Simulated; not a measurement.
# Cu2NiO3: the cost of one run

Computed with an electronic-structure code (DFT PBE, scalar-relativistic, plane waves, PAW, unless a step's input says otherwise).

1 further run of the same task is left out (it didn't finish).

## Step 1: The system as given

It takes space group P6/mmm (No. 191, hexagonal). The conventional cell has a = 5.249 Å, b = 5.249 Å, c = 2.699 Å, α = 90.00°, β = 90.00°, γ = 120.00°. Cu (site symmetry -6m2) is surrounded by 6 O at 2.03 Å. Ni (site symmetry 6/mmm) is surrounded by 2 Ni at 2.70 Å and 12 O at 2.95 Å and 6 Cu at 3.03 Å. O (site symmetry mmm) has 4 Cu at 2.03 Å as nearest neighbours.

Coordinates:

```
CELL_PARAMETERS angstrom
5.24905 0.00000 0.00000
-2.62452 4.54581 0.00000
0.00000 0.00000 2.69883
ATOMIC_POSITIONS crystal
Cu 0.66667 0.33333 0.50000
Cu 0.33333 0.66667 0.50000
Ni 0.00000 0.00000 0.50000
O 0.50000 0.00000 0.00000
O 0.00000 0.50000 0.00000
O 0.50000 0.50000 0.00000
```

It is the end of an earlier relaxation with the same method, from a database cell with other species swapped in; it is a trial structure. At a tolerance of 0.05 Å it has space group P6/mmm (No. 191); it has 10.73 Å³/atom, an uncorrected energy of +0.22 eV/atom over the elements.

## Step 2: Electronic structure at the relaxed geometry

Contents of input.yaml:

```yaml
crystal:
  lattice:
    - [5.2490486824, 0.0, 0.0]
    - [-2.6245243412, 4.5458095047, 0.0]
    - [0.0, 0.0, 2.6988258468]
  atoms:
    - { symbol: Cu, position: [0.6666666667, 0.3333333333, 0.5], spin: 0.13 }
    - { symbol: Cu, position: [0.3333333333, 0.6666666667, 0.5], spin: 0.13 }
    - { symbol: Ni, position: [0.0, 0.0, 0.5], spin: 1.18 }
    - { symbol: O, position: [0.5, 0.0, 0.0] }
    - { symbol: O, position: [0.0, 0.5, 0.0] }
    - { symbol: O, position: [0.5, 0.5, 0.0] }
basis:
  ecutwfc: 420
kpoints:
  mp_grid: { grid: [12, 12, 14] }
  band_path:
    path:
      - [[0.0, 0.0, 0.0], [0.5, 0.0, 0.0], [0.33333333, 0.33333333, 0.0], [0.0, 0.0, 0.0], [0.0, 0.0, 0.5], [0.5, 0.0, 0.5], [0.33333333, 0.33333333, 0.5], [0.0, 0.0, 0.5]]
      - [[0.5, 0.0, 0.5], [0.5, 0.0, 0.0]]
      - [[0.33333333, 0.33333333, 0.5], [0.33333333, 0.33333333, 0.0]]
    npoints: 14
hamiltonian:
  xc: pbe
scf:
  occupations: { method: gaussian, width: 0.1 }
  n_extra_bands: 15
output:
  forces: true
  stress: true
  eigenvalues: true
  populations: true
  dos: { projected: true, de: 0.02, nscf_kmesh: { grid: [15, 15, 17] } }
  bader: true
  write_density: true
  write_potential: true
  elf: true
  volumetric_format: npy
magnetization:
  spin_polarized: true
checkpoint:
  read: start.run
  write: ck
  compress: false
  write_wavefunctions: false
  write_every: 100000
```

Launch:

```bash
dft run input.yaml --threads 1 --pin off --max-ram 2560MiB --backend cpu --events-out ev --progress --plain --runs-dir out
```

**Question.** How long does this run take on 1 thread of Intel Xeon at 2.50GHz (Skylake/Cascade Lake), shared host, and how much memory does it need?

About 9.2 min, with a peak of 1.6 GiB.
